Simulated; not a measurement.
# SnW4: a trial structure relaxed, part 2 of 2

Where does this trial cell of SnW4 go when cell and atoms are let free?

DFT PBE, scalar-relativistic, plane waves, PAW.

### 4 Final relaxation

The end of the coarse run is made exact in the group found at a tolerance of 0.06 Å and reduced to its primitive cell.

The input, input.yaml:

```yaml
crystal:
  lattice:
    - [4.8229703029, 0.0, 0.0]
    - [0.0, 4.8229703029, 0.0]
    - [0.0, 0.0, 4.8229703029]
  atoms:
    - { symbol: Sn, position: [0.0, 0.0, 0.0] }
    - { symbol: W, position: [0.3175523481, 0.3175523481, 0.3175523481] }
    - { symbol: W, position: [0.6824476519, 0.6824476519, 0.3175523481] }
    - { symbol: W, position: [0.3175523481, 0.6824476519, 0.6824476519] }
    - { symbol: W, position: [0.6824476519, 0.3175523481, 0.6824476519] }
basis:
  ecutwfc: 420
kpoints:
  mp_grid: { grid: [8, 8, 8] }
hamiltonian:
  xc: pbe
scf:
  occupations: { method: gaussian, width: 0.1 }
output:
  forces: true
  stress: true
  eigenvalues: true
relax:
  adjacent_minimum: "off"
  f_tol: 0.01
  max_steps: 80
  cell: { stress_tol: 0.05 }
```

Started as:

```sh
$ dft run input.yaml --threads 1 --pin off --max-ram 2560MiB --backend cpu --events-out ev --progress --plain --runs-dir out
```

Log:

```text
Warning: RAYON_NUM_THREADS=1 ignored (pool sized by the plan → 1); use --threads N
Engine: dft, aarch64-unknown-linux-gnu
Pseudopotentials: kind: paw
Pseudopotential: Sn, paw, valence charge 14, recommended cutoff 420 eV (normal), Sn.paw
Pseudopotential: W, paw, valence charge 14, recommended cutoff 420 eV (normal), W.paw
Functional definition: PBE
  parameter kappa = 0.804
  parameter beta = 0.06672455060314922
  exchange = pbe_x(kappa = kappa, mu = beta*pi^2/3)
  correlation = pbe_c(beta = beta)
Crystal: 5 atoms, lattice volume = 112.187 Å³
Basis set: ecut = 420 eV, 2109 PW (Γ), exchange–correlation on 72×72×72 points (8 copies of the dense FFT grid, shifted against one another)
Bands: 42, of which v1, the nominal top of the filled ones, is band 35 counted from 1 (34 counted from 0)
Symmetry: 24 space group operations
Space group: P-43m (ITA 215), of the structure as read, at distance tolerance 4.8e-5 Å
k-points: 35 of 512 (time reversal used)
Non-local potential: Sn, projectors of the file, l = 0: 2, l = 1: 2, l = 2: 2, l = 3: 2
Non-local potential: W, projectors of the file, l = 0: 3, l = 1: 2, l = 2: 2, l = 3: 1
PAW form: soft (Blöchl's): semilocal exchange-correlation on the pseudo side does not see the compensation charge
PAW one-centre angular grid: Sn, 590 points (default); XC on 64 Gauss nodes
PAW one-centre angular grid: W, 590 points (default); XC on 64 Gauss nodes
Initial density: superposition of atomic densities (neutral atoms: chi_scale 0, normalization atom), corrected by the library's trained network
Initial wavefunctions: pseudopotential atomic-orbital guess
Functional: x = pbe(κ = 0.804, μ = 0.2195149727645171), c = pbe(β = 0.06672455060314922)
SCF iter   1: F=—  HF=-47554.828516 eV  |F-HF|=—  |Δ(HF+E_count)|=         —  Δρ=7.86e-3  dr2=5.48e-2  ethr=1.77e-3  ⟨swp⟩=6.0  Hψ=5498  notcnv=0
preconditioner: auto → Kerker (q_TF=auto, 2.522 Å⁻¹)  [metal: Δε(μ)=0.014 eV  Ē_g=9.038 eV  σ=0.100 eV  W_gap=0.08  n_scr=26 (ndim 8)  ℏωp=21.6 eV  f_vac=0.000  D(μ)=4.69/eV (n_scr^D=32)]
SCF iter   2: F=—  HF=-47554.827084 eV  |F-HF|=—  |Δ(HF+E_count)|=   1.43e-3  Δρ=4.78e-3  dr2=2.36e-2  ethr=7.83e-5  ⟨swp⟩=1.0  Hψ=1751  notcnv=0
SCF iter   3: F=—  HF=-47554.824945 eV  |F-HF|=—  |Δ(HF+E_count)|=   2.14e-3  Δρ=6.71e-4  dr2=7.40e-4  ethr=3.38e-5  ⟨swp⟩=2.0  Hψ=1898  notcnv=0
SCF iter   4: F=—  HF=-47554.824859 eV  |F-HF|=—  |Δ(HF+E_count)|=   8.63e-5  Δρ=2.23e-4  dr2=8.91e-5  ethr=1.06e-6  ⟨swp⟩=2.0  Hψ=1877  notcnv=0
SCF iter   5: F=—  HF=-47554.824850 eV  |F-HF|=—  |Δ(HF+E_count)|=   8.84e-6  Δρ=6.92e-5  dr2=4.82e-6  ethr=1.27e-7  ⟨swp⟩=2.0  Hψ=2072  notcnv=0
SCF iter   6: F=—  HF=-47554.824850 eV  |F-HF|=—  |Δ(HF+E_count)|=   2.11e-7  Δρ=2.28e-5  dr2=5.46e-7  ethr=6.89e-9  ⟨swp⟩=2.0  Hψ=2010  notcnv=0
SCF iter   7: F=-47554.824850 eV  HF=-47554.824850 eV  |F-HF|=4.40e-9  |Δ(HF+E_count)|=   1.64e-7  Δρ=3.64e-6  dr2=2.04e-8  ethr=1.43e-10  ⟨swp⟩=9.9  Hψ=6178  notcnv=0
SCF 1 converged in 7 iterations: F = -47554.824850 eV  dr2 = 2.04e-8
relax step   1: F+E_penalty+E_count = -47554.82485026 eV  Δ(F+E_penalty+E_count) = +0.000e0 eV  max|allowed force component| = 1.359e-1 eV/Å  Δτ_max = 0.0000 Å  P = -0.076 GPa  Ω = 112.187 Å³  (7 SCF iters, dr2 threshold 1.00e-7 eV, accepted)
Crystal: 5 atoms, lattice volume = 110.566 Å³
Initial density: handed on by an earlier stage of this run
Initial wavefunctions: those handed on with the density
iter 1 solved again at ethr=5.64e-6 eV; its pass at ethr=3.10e-3 eV (dr2=3.95e-3 eV) is discarded
SCF iter   1: F=—  HF=-47554.825488 eV  |F-HF|=—  |Δ(HF+E_count)|=         —  Δρ=2.02e-3  dr2=3.89e-3  ethr=5.64e-6  ⟨swp⟩=1.1  Hψ=6829  notcnv=0
preconditioner: auto → Kerker (q_TF=auto, 2.528 Å⁻¹)  [metal: Δε(μ)=0.031 eV  Ē_g=9.109 eV  σ=0.100 eV  W_gap=0.17  n_scr=26 (ndim 8)  ℏωp=21.8 eV  f_vac=0.000  D(μ)=4.52/eV (n_scr^D=32)]
SCF iter   2: F=—  HF=-47554.824882 eV  |F-HF|=—  |Δ(HF+E_count)|=   6.05e-4  Δρ=1.11e-3  dr2=1.34e-3  ethr=5.56e-6  ⟨swp⟩=1.0  Hψ=1470  notcnv=0
SCF iter   3: F=—  HF=-47554.824615 eV  |F-HF|=—  |Δ(HF+E_count)|=   2.68e-4  Δρ=1.04e-4  dr2=1.32e-5  ethr=1.92e-6  ⟨swp⟩=2.0  Hψ=1927  notcnv=0
SCF iter   4: F=—  HF=-47554.824625 eV  |F-HF|=—  |Δ(HF+E_count)|=   1.01e-5  Δρ=2.47e-5  dr2=8.95e-7  ethr=1.88e-8  ⟨swp⟩=2.9  Hψ=2582  notcnv=0
iter 5 did not close the SCF: its close was put off for the readings that it lacked (scf_convergence_deferred on its scf_iter line)
SCF iter   5: F=-47554.824625 eV  HF=-47554.824625 eV  |F-HF|=3.10e-8  |Δ(HF+E_count)|=   4.85e-8  Δρ=7.88e-6  dr2=8.25e-8  ethr=1.28e-9  ⟨swp⟩=2.0  Hψ=2123  notcnv=0
SCF iter   6: F=-47554.824625 eV  HF=-47554.824625 eV  |F-HF|=2.24e-9  |Δ(HF+E_count)|=   1.17e-8  Δρ=2.57e-6  dr2=7.85e-9  ethr=1.18e-10  ⟨swp⟩=3.1  Hψ=4983  notcnv=0
SCF 2 converged in 6 iterations: F = -47554.824625 eV  dr2 = 7.85e-9
relax step   2: F+E_penalty+E_count = -47554.82462477 eV  Δ(F+E_penalty+E_count) = +2.255e-4 eV  max|allowed force component| = 1.142e-1 eV/Å  Δτ_max = 0.0138 Å  P = +0.473 GPa  Ω = 110.566 Å³  energy of the carried Pulay correction = +5.437e-4 eV  (6 SCF iters, dr2 threshold 5.00e-7 eV, rejected (line search))
Crystal: 5 atoms, lattice volume = 111.602 Å³
iter 1 solved again at ethr=1.06e-6 eV; its pass at ethr=3.10e-3 eV (dr2=7.45e-4 eV) is discarded
SCF iter   1: F=—  HF=-47554.828531 eV  |F-HF|=—  |Δ(HF+E_count)|=         —  Δρ=9.95e-4  dr2=7.54e-4  ethr=1.06e-6  ⟨swp⟩=2.3  Hψ=6765  notcnv=0
preconditioner: auto → Kerker (q_TF=auto, 2.524 Å⁻¹)  [metal: Δε(μ)=0.022 eV  Ē_g=9.082 eV  σ=0.100 eV  W_gap=0.12  n_scr=26 (ndim 8)  ℏωp=21.7 eV  f_vac=0.000  D(μ)=4.59/eV (n_scr^D=32)]
SCF iter   2: F=—  HF=-47554.828408 eV  |F-HF|=—  |Δ(HF+E_count)|=   1.23e-4  Δρ=5.43e-4  dr2=2.48e-4  ethr=1.06e-6  ⟨swp⟩=1.0  Hψ=1470  notcnv=0
SCF iter   3: F=—  HF=-47554.828363 eV  |F-HF|=—  |Δ(HF+E_count)|=   4.50e-5  Δρ=5.04e-5  dr2=4.06e-6  ethr=3.55e-7  ⟨swp⟩=2.0  Hψ=1925  notcnv=0
SCF iter   4: F=—  HF=-47554.828375 eV  |F-HF|=—  |Δ(HF+E_count)|=   1.17e-5  Δρ=1.29e-5  dr2=1.87e-7  ethr=5.80e-9  ⟨swp⟩=2.0  Hψ=1966  notcnv=0
SCF iter   5: F=—  HF=-47554.828375 eV  |F-HF|=—  |Δ(HF+E_count)|=   3.68e-9  Δρ=3.38e-6  dr2=1.66e-8  ethr=2.68e-10  ⟨swp⟩=2.3  Hψ=2149  notcnv=0
SCF iter   6: F=—  HF=-47554.828375 eV  |F-HF|=—  |Δ(HF+E_count)|=  5.38e-10  Δρ=9.00e-7  dr2=9.33e-10  ethr=2.38e-11  ⟨swp⟩=2.2  Hψ=2115  notcnv=0
SCF iter   7: F=—  HF=-47554.828375 eV  |F-HF|=—  |Δ(HF+E_count)|=  5.09e-11  Δρ=3.25e-7  dr2=1.35e-10  ethr=1.33e-12  ⟨swp⟩=2.0  Hψ=2041  notcnv=0
SCF iter   8: F=-47554.828375 eV  HF=-47554.828375 eV  |F-HF|=7.28e-12  |Δ(HF+E_count)|=  6.55e-11  Δρ=8.14e-8  dr2=7.98e-12  ethr=1.00e-12  ⟨swp⟩=5.0  Hψ=5212  notcnv=0
SCF 3 converged in 8 iterations: F = -47554.828375 eV  dr2 = 7.98e-12
relax step   3: F+E_penalty+E_count = -47554.82837506 eV  Δ(F+E_penalty+E_count) = -3.525e-3 eV  max|allowed force component| = 9.967e-3 eV/Å  Δτ_max = 0.0068 Å  P = -0.117 GPa  Ω = 111.602 Å³  energy of the carried Pulay correction = +1.953e-4 eV  (8 SCF iters, accepted)
Crystal: 5 atoms, lattice volume = 111.480 Å³
iter 1 solved again at ethr=2.11e-8 eV; its pass at ethr=3.10e-3 eV (dr2=1.47e-5 eV) is discarded
SCF iter   1: F=—  HF=-47554.828438 eV  |F-HF|=—  |Δ(HF+E_count)|=         —  Δρ=7.83e-5  dr2=1.81e-5  ethr=2.11e-8  ⟨swp⟩=2.0  Hψ=6501  notcnv=0
preconditioner: auto → Kerker (q_TF=auto, 2.525 Å⁻¹)  [metal: Δε(μ)=0.021 eV  Ē_g=9.090 eV  σ=0.100 eV  W_gap=0.12  n_scr=26 (ndim 8)  ℏωp=21.7 eV  f_vac=0.000  D(μ)=4.57/eV (n_scr^D=32)]
SCF iter   2: F=—  HF=-47554.828445 eV  |F-HF|=—  |Δ(HF+E_count)|=   7.01e-6  Δρ=4.54e-5  dr2=6.20e-6  ethr=2.11e-8  ⟨swp⟩=1.9  Hψ=1620  notcnv=0
SCF iter   3: F=—  HF=-47554.828443 eV  |F-HF|=—  |Δ(HF+E_count)|=   1.52e-6  Δρ=6.71e-6  dr2=6.58e-8  ethr=8.85e-9  ⟨swp⟩=2.0  Hψ=1932  notcnv=0
iter 4 did not close the SCF: its close was put off for the readings that it lacked (scf_convergence_deferred on its scf_iter line)
SCF iter   4: F=-47554.828443 eV  HF=-47554.828443 eV  |F-HF|=2.66e-9  |Δ(HF+E_count)|=   5.27e-9  Δρ=2.04e-6  dr2=4.68e-9  ethr=9.40e-11  ⟨swp⟩=2.0  Hψ=2176  notcnv=0
iter 5 did not close the SCF: its close was put off for the readings that it lacked (scf_convergence_deferred on its scf_iter line)
SCF iter   5: F=-47554.828443 eV  HF=-47554.828443 eV  |F-HF|=5.09e-11  |Δ(HF+E_count)|=   1.23e-9  Δρ=6.45e-7  dr2=5.50e-10  ethr=6.69e-12  ⟨swp⟩=2.0  Hψ=2057  notcnv=0
SCF iter   6: F=-47554.828443 eV  HF=-47554.828443 eV  |F-HF|=1.46e-11  |Δ(HF+E_count)|=  1.46e-11  Δρ=1.52e-7  dr2=3.24e-11  ethr=1.00e-12  ⟨swp⟩=1.2  Hψ=3738  notcnv=0
SCF 4 converged in 6 iterations: F = -47554.828443 eV  dr2 = 3.24e-11
relax step   4: F+E_penalty+E_count = -47554.82844342 eV  Δ(F+E_penalty+E_count) = -6.836e-5 eV  max|allowed force component| = 3.245e-3 eV/Å  Δτ_max = 0.0000 Å  P = +0.046 GPa  Ω = 111.480 Å³  energy of the carried Pulay correction = +2.362e-4 eV  (6 SCF iters, dr2 threshold 3.44e-8 eV, accepted)
Initial wavefunctions: pseudopotential atomic-orbital guess (no wavefunctions were taken with the density)
iter 1 solved again at ethr=7.91e-8 eV; its pass at ethr=3.10e-3 eV (dr2=5.54e-5 eV) is discarded
SCF iter   1: F=—  HF=-47554.828235 eV  |F-HF|=—  |Δ(HF+E_count)|=         —  Δρ=1.26e-5  dr2=2.62e-8  ethr=7.91e-8  ⟨swp⟩=4.3  Hψ=10014  notcnv=0
SCF iter   2: F=—  HF=-47554.828220 eV  |F-HF|=—  |Δ(HF+E_count)|=   1.46e-5  Δρ=6.66e-6  dr2=7.05e-9  ethr=3.74e-11  ⟨swp⟩=2.8  Hψ=2858  notcnv=0
SCF iter   3: F=—  HF=-47554.828220 eV  |F-HF|=—  |Δ(HF+E_count)|=   3.56e-9  Δρ=6.62e-7  dr2=1.02e-10  ethr=1.01e-11  ⟨swp⟩=2.3  Hψ=2651  notcnv=0
iter 4 did not close the SCF: its close was put off for the readings that it lacked (scf_convergence_deferred on its scf_iter line)
SCF iter   4: F=-47554.828220 eV  HF=-47554.828220 eV  |F-HF|=0.00e0  |Δ(HF+E_count)|=  3.64e-11  Δρ=1.11e-7  dr2=1.64e-11  ethr=1.00e-12  ⟨swp⟩=1.0  Hψ=1470  notcnv=0
iter 5 did not close the SCF: its close was put off for the readings that it lacked (scf_convergence_deferred on its scf_iter line)
SCF iter   5: F=-47554.828220 eV  HF=-47554.828220 eV  |F-HF|=1.46e-11  |Δ(HF+E_count)|=  1.46e-11  Δρ=1.72e-8  dr2=4.50e-13  ethr=1.00e-12  ⟨swp⟩=1.0  Hψ=1470  notcnv=0
iter 6 did not close the SCF: its close was put off for the readings that it lacked (scf_convergence_deferred on its scf_iter line)
SCF iter   6: F=-47554.828220 eV  HF=-47554.828220 eV  |F-HF|=1.46e-11  |Δ(HF+E_count)|=    0.00e0  Δρ=7.13e-9  dr2=7.23e-14  ethr=1.00e-12  ⟨swp⟩=1.0  Hψ=1470  notcnv=0
iter 7 did not close the SCF: its close was put off for the readings that it lacked (scf_convergence_deferred on its scf_iter line)
SCF iter   7: F=-47554.828220 eV  HF=-47554.828220 eV  |F-HF|=0.00e0  |Δ(HF+E_count)|=    0.00e0  Δρ=2.22e-9  dr2=1.01e-14  ethr=1.00e-12  ⟨swp⟩=1.0  Hψ=1470  notcnv=0
SCF iter   8: F=-47554.828220 eV  HF=-47554.828220 eV  |F-HF|=7.28e-12  |Δ(HF+E_count)|=  1.46e-11  Δρ=4.50e-10  dr2=3.34e-16  ethr=1.00e-12  ⟨swp⟩=1.5  Hψ=3129  notcnv=0
SCF 5 converged in 8 iterations: F = -47554.828220 eV  dr2 = 3.34e-16
relax step   5: F+E_penalty+E_count = -47554.82822047 eV  Δ(F+E_penalty+E_count) = +2.229e-4 eV  max|allowed force component| = 3.252e-3 eV/Å  Δτ_max = 0.0000 Å  P = +0.046 GPa  Ω = 111.480 Å³  stress off target by 4.62e-2 GPa  SCF on the basis re-selected at this cell (its energy is not comparable with the rows above)  (8 SCF iters)
basis re-selected at this cell: Δ(F+E_penalty+E_count) = +2.229e-4 eV, ΔP = +0.000 GPa vs the last step (what re-selecting the basis moved, of the pressure what is left beyond the Pulay correction that the steps carried, after the strain that the cell walked since its last selection, with what the two solves' SCF thresholds leave and, on support functions, any second-order correction that the steps lacked; it is no measure of the basis error at this ecutwfc). This SCF's stress stands 4.62e-2 GPa from its target on what of the cell is left free (relax.cell.stress_tol is 5.00e-2 GPa) and its largest allowed force component is 3.25e-3 eV/Å (relax.f_tol is 1.00e-2 eV/Å): within both
SCF converged after 8 iterations
Free energy (F): -47554.828220 eV
Harris-Foulkes:  -47554.828220 eV  (|F-HF|=7.28e-12)
Internal energy: -47554.805376 eV  (E = F + TS)
E sigma→0 (E₀):  -47554.816798 eV
Entropy (-TS):   -0.022845 eV (-4.569 meV/atom)
Fermi energy:    14.701942 eV
--- Per-component energies (eV) ---
  E_band       = -773.439274
  E_kinetic    = 1978.029597
  E_local      = -4793.967185  (includes V_loc(G=0)·N_el)
  E_nonlocal   = -19.072930
  E_hartree    = 1979.803360
  E_xc         = -1441.870579
  E_vxc        = -1040.218775  (∫ρ·V_xc dr)
  E_paw        = -38388.763487  (= ΣΔE_a)
  E_vpaw       = -857.816450  (= ΣTr[D̂ρ^β])
  E_aug_tail   = -0.000251  (compensation charges beyond the density's cutoff)
  E_ewald      = -6868.963900
  E_smearing   = -0.022845  (= −TS)
  E_closure    = 0.000000  (closes the sum)
  Σ components = -47554.828220   (vs F -47554.828220, Δ=0.00e0)
--- Forces (eV/Å), atoms counted from 1 ---
  atom   1  Sn    -0.00000000    -0.00000000    -0.00000000
  atom   2  W     -0.00325200    -0.00325200    -0.00325200
  atom   3  W      0.00325200     0.00325200    -0.00325200
  atom   4  W     -0.00325200     0.00325200     0.00325200
  atom   5  W      0.00325200    -0.00325200     0.00325200
  max |Σ_I F_I| component: 6.59e-17 eV/Å
--- Stress (GPa, compression-positive) ---
        0.046188      -0.000000      -0.000000
        0.000000       0.046188      -0.000000
       -0.000000       0.000000       0.046188
  P = ⅓ Tr σ = 0.0462 GPa (0.462 kbar)
--- Band table (eV; the first three rows and the last of 35) ---
  k-point 0: bands = ["-59.3374", "-59.1536", "-59.1536", "-59.1536", "-24.5762", "-23.8593", "-23.8593", "-23.8593", "-23.7323", "-23.7323", "-23.1636", "-23.1636", "-23.1636", "-22.9364", "-22.9364", "-22.9364", "-6.4307", "-6.4307", "-6.4307", "-6.3775", "-6.3775", "5.3111", "9.9969", "10.2432", "10.2432", "10.2432", "12.0406", "12.0406", "12.2732", "13.8651", "13.8651", "13.9008", "13.9008", "13.9008", "14.8329", "14.8329", "14.8329", "16.9678", "16.9678", "16.9678", "17.4685", "17.4685"]
  k-point 1: bands = ["-59.3371", "-59.1538", "-59.1536", "-59.1536", "-24.5756", "-23.8652", "-23.8619", "-23.8619", "-23.7310", "-23.7235", "-23.1651", "-23.1613", "-23.1613", "-22.9406", "-22.9361", "-22.9361", "-6.4316", "-6.4310", "-6.4310", "-6.3774", "-6.3769", "5.4256", "9.8785", "10.2409", "10.3462", "10.3462", "12.0747", "12.0945", "12.1105", "13.4138", "13.8485", "13.8485", "13.8828", "13.9853", "14.6390", "14.6390", "15.1933", "16.5362", "16.7953", "16.7953", "17.2713", "17.4254"]
  k-point 2: bands = ["-59.3365", "-59.1544", "-59.1536", "-59.1536", "-24.5741", "-23.8770", "-23.8679", "-23.8679", "-23.7277", "-23.7044", "-23.1688", "-23.1559", "-23.1559", "-22.9509", "-22.9352", "-22.9352", "-6.4337", "-6.4316", "-6.4316", "-6.3773", "-6.3755", "5.7496", "9.4125", "10.2881", "10.6432", "10.6432", "11.9333", "12.1638", "12.3026", "12.7828", "13.5431", "13.5431", "13.8748", "13.9377", "14.3427", "14.3427", "15.7063", "15.8643", "16.5279", "16.5279", "17.1789", "17.2914"]
  k-point 34: bands = ["-59.3325", "-59.1552", "-59.1552", "-59.1552", "-24.5740", "-23.9270", "-23.9270", "-23.9270", "-23.6424", "-23.6424", "-23.1395", "-23.1395", "-23.1395", "-22.9544", "-22.9544", "-22.9544", "-6.4316", "-6.4316", "-6.4316", "-6.3714", "-6.3714", "6.4226", "10.1711", "10.1711", "10.1711", "11.6656", "12.0451", "12.0451", "12.0451", "13.0867", "13.0867", "13.0867", "13.3659", "13.3659", "14.8687", "15.1608", "15.1608", "15.1608", "16.4433", "16.4433", "16.4433", "17.3192"]
--- Relaxed structure (4 steps of the walk, 3 accepted, 1 SCFs on fresh bases) ---
  F+E_penalty+E_count = -47554.82822047 eV   max|allowed force component| = 3.252e-3 eV/Å   (the final SCF, on the basis selected at the relaxed cell)
  cell:  # Å, volume = 111.4799 Å³
    - [4.812811909308876, -3.209883240645393e-34, 3.883958721180925e-33]
    - [-3.209883240645393e-34, 4.812811909308876, 7.382731453484405e-34]
    - [3.883958721180925e-33, 7.382731453484405e-34, 4.812811909308876]
  atoms:
    - { symbol: Sn, position: [-1.0786872062860735e-19, -1.4383666915472053e-19, 3.5967948526113366e-20] }
    - { symbol: W, position: [0.31673855606617957, 0.31673855606617957, 0.31673855606617957] }
    - { symbol: W, position: [0.6832614439338206, 0.6832614439338206, 0.31673855606617957] }
    - { symbol: W, position: [0.31673855606617957, 0.6832614439338206, 0.6832614439338206] }
    - { symbol: W, position: [0.6832614439338206, 0.31673855606617957, 0.6832614439338206] }
```

It took 95 s on 1 thread of Arm Neoverse V1, shared host; peak memory 0.44 GiB.

The steps of the relaxation:

| step | energy from step 1 (eV/cell) | largest force component (eV/Å) | pressure (GPa) | volume (Å³) |
| --- | --- | --- | --- | --- |
| 1 | 0.0000 | 0.1359 | -0.08 | 112.19 |
| 2 | 0.0002 | 0.1142 | 0.47 | 110.57 |
| 3 | -0.0035 | 0.0100 | -0.12 | 111.60 |
| 4 | -0.0036 | 0.0032 | 0.05 | 111.48 |
| 5 | -0.0034 | 0.0033 | 0.05 | 111.48 |

Step 1 is the start. Step 5 repeats the geometry before it on a plane-wave basis chosen anew for that cell, so its energy need not be comparable with the rows above. Step 2 was tried and not accepted.

|  | before | after | change |
| --- | --- | --- | --- |
| a (Å) | 4.823 | 4.813 | -0.2 % |
| b (Å) | 4.823 | 4.813 | -0.2 % |
| c (Å) | 4.823 | 4.813 | -0.2 % |
| volume (Å³/atom) | 22.44 | 22.30 | -0.6 % |
| shortest distance (Å) | 2.489 | 2.495 | +0.2 % |
| space group (0.01 Å) | P-43m | P-43m | same |

The run keeps the 24 symmetry operations of the start, so it could not have lowered the symmetry.

### 5 Variant: dr2_threshold 1.0e-08

The input, input.yaml:

```yaml
crystal:
  lattice:
    - [4.8128119093, 0.0, 0.0]
    - [0.0, 4.8128119093, 0.0]
    - [0.0, 0.0, 4.8128119093]
  atoms:
    - { symbol: Sn, position: [0.0, 0.0, 0.0] }
    - { symbol: W, position: [0.3167385561, 0.3167385561, 0.3167385561] }
    - { symbol: W, position: [0.6832614439, 0.6832614439, 0.3167385561] }
    - { symbol: W, position: [0.3167385561, 0.6832614439, 0.6832614439] }
    - { symbol: W, position: [0.6832614439, 0.3167385561, 0.6832614439] }
basis:
  ecutwfc: 420
kpoints:
  mp_grid: { grid: [8, 8, 8] }
hamiltonian:
  xc: pbe
scf:
  occupations: { method: gaussian, width: 0.1 }
  convergence: { dr2_threshold: 1.0e-08 }
output:
  forces: true
  eigenvalues: true
  stress: true
```

Started as:

```sh
$ dft run input.yaml --threads 1 --pin off --max-ram 2560MiB --backend cpu --events-out ev --progress --plain --runs-dir out
```

Log, cut to the lines that bear on the results:

```text
Warning: output.stress: scf.convergence.dr2_threshold = 1e-8 eV is looser than the 5e-10 eV advised for a printed stress (1e-10 eV for each atom of the cell: 5). What an SCF threshold leaves in a stress goes as its square root, and in the free energy as the threshold itself, and one [...]
Warning: RAYON_NUM_THREADS=1 ignored (pool sized by the plan → 1); use --threads N
[...]
[... 4 set-up lines as earlier in the session ...]
[...]
Crystal: 5 atoms, lattice volume = 111.480 Å³
Basis set: ecut = 420 eV, 2109 PW (Γ), exchange–correlation on 72×72×72 points (8 copies of the dense FFT grid, shifted against one another)
Bands: 42, of which v1, the nominal top of the filled ones, is band 35 counted from 1 (34 counted from 0)
[... 2 set-up lines as earlier in the session ...]
k-points: 35 of 512 (time reversal used)
[...]
SCF iter   1: F=—  HF=-47554.831603 eV  |F-HF|=—  |Δ(HF+E_count)|=         —  Δρ=7.85e-3  dr2=5.31e-2  ethr=1.77e-3  ⟨swp⟩=5.9  Hψ=5450  notcnv=0
[...]
SCF iter   8: F=-47554.828220 eV  HF=-47554.828220 eV  |F-HF|=8.29e-10  |Δ(HF+E_count)|=   1.35e-9  Δρ=8.66e-7  dr2=1.46e-9  ethr=1.43e-11  ⟨swp⟩=9.8  Hψ=5811  notcnv=0
[...]
SCF converged after 8 iterations
Free energy (F): -47554.828220 eV
[...]
E sigma→0 (E₀):  -47554.816798 eV
Entropy (-TS):   -0.022845 eV (-4.569 meV/atom)
Fermi energy:    14.701939 eV
[...]
--- Forces (eV/Å), atoms counted from 1 ---
  atom   1  Sn    -0.00000000     0.00000000    -0.00000000
  atom   2  W     -0.00326107    -0.00326107    -0.00326107
  atom   3  W      0.00326107     0.00326107    -0.00326107
  atom   4  W     -0.00326107     0.00326107     0.00326107
  atom   5  W      0.00326107    -0.00326107     0.00326107
[...]
--- Stress (GPa, compression-positive) ---
        0.046236      -0.000000      -0.000000
        0.000000       0.046236       0.000000
       -0.000000       0.000000       0.046236
  P = ⅓ Tr σ = 0.0462 GPa (0.462 kbar)
--- Band table (eV; the first three rows and the last of 35) ---
[...]
```

Wall time 16 s (1 thread of Arm Neoverse V1, shared host); peak memory 0.42 GiB.

| run | ending | energy change | pressure (GPa) | gap (eV) | force (eV/Å) | cycles | time |
| --- | --- | --- | --- | --- | --- | --- | --- |
| step 4 | converged | 0 | 0.0 | 0.00 | 0.01 | - | 95 s |
| variant | converged | 0.0 meV/atom | 0.0 | 0.00 | 0.01 | 8 | 16 s |

With the changed convergence setting the energy agrees within 0.5 meV/atom.

### 6 Summary of results

This closing draws on all 2 parts. Changes of volume or cell count from the first structure of part 1.

```
                              quantity                                                                      value
symmetry at the end (tolerance 0.05 Å)                                                space group P-43m (No. 215)
                     conventional cell  a = 4.813 Å, b = 4.813 Å, c = 4.813 Å, α = 90.00°, β = 90.00°, γ = 90.00°
                                volume                                                              22.30 Å³/atom
     energy over the elements, grey Sn                                                              +1.74 eV/atom
                       gap on the mesh                                                               none (metal)
```

In words: The space group P-43m (No. 215) is kept, and the volume per atom grows by 4.9 % from the first guess. With a positive formation energy it can't be a ground state. No finished test with a distortion of lower symmetry is shown, so the end may be a saddle point. Spin-orbit coupling is left out for W. Where forces pass 15 eV/Å atoms stand far too close, the PAW spheres overlap strongly and those numbers are rough.
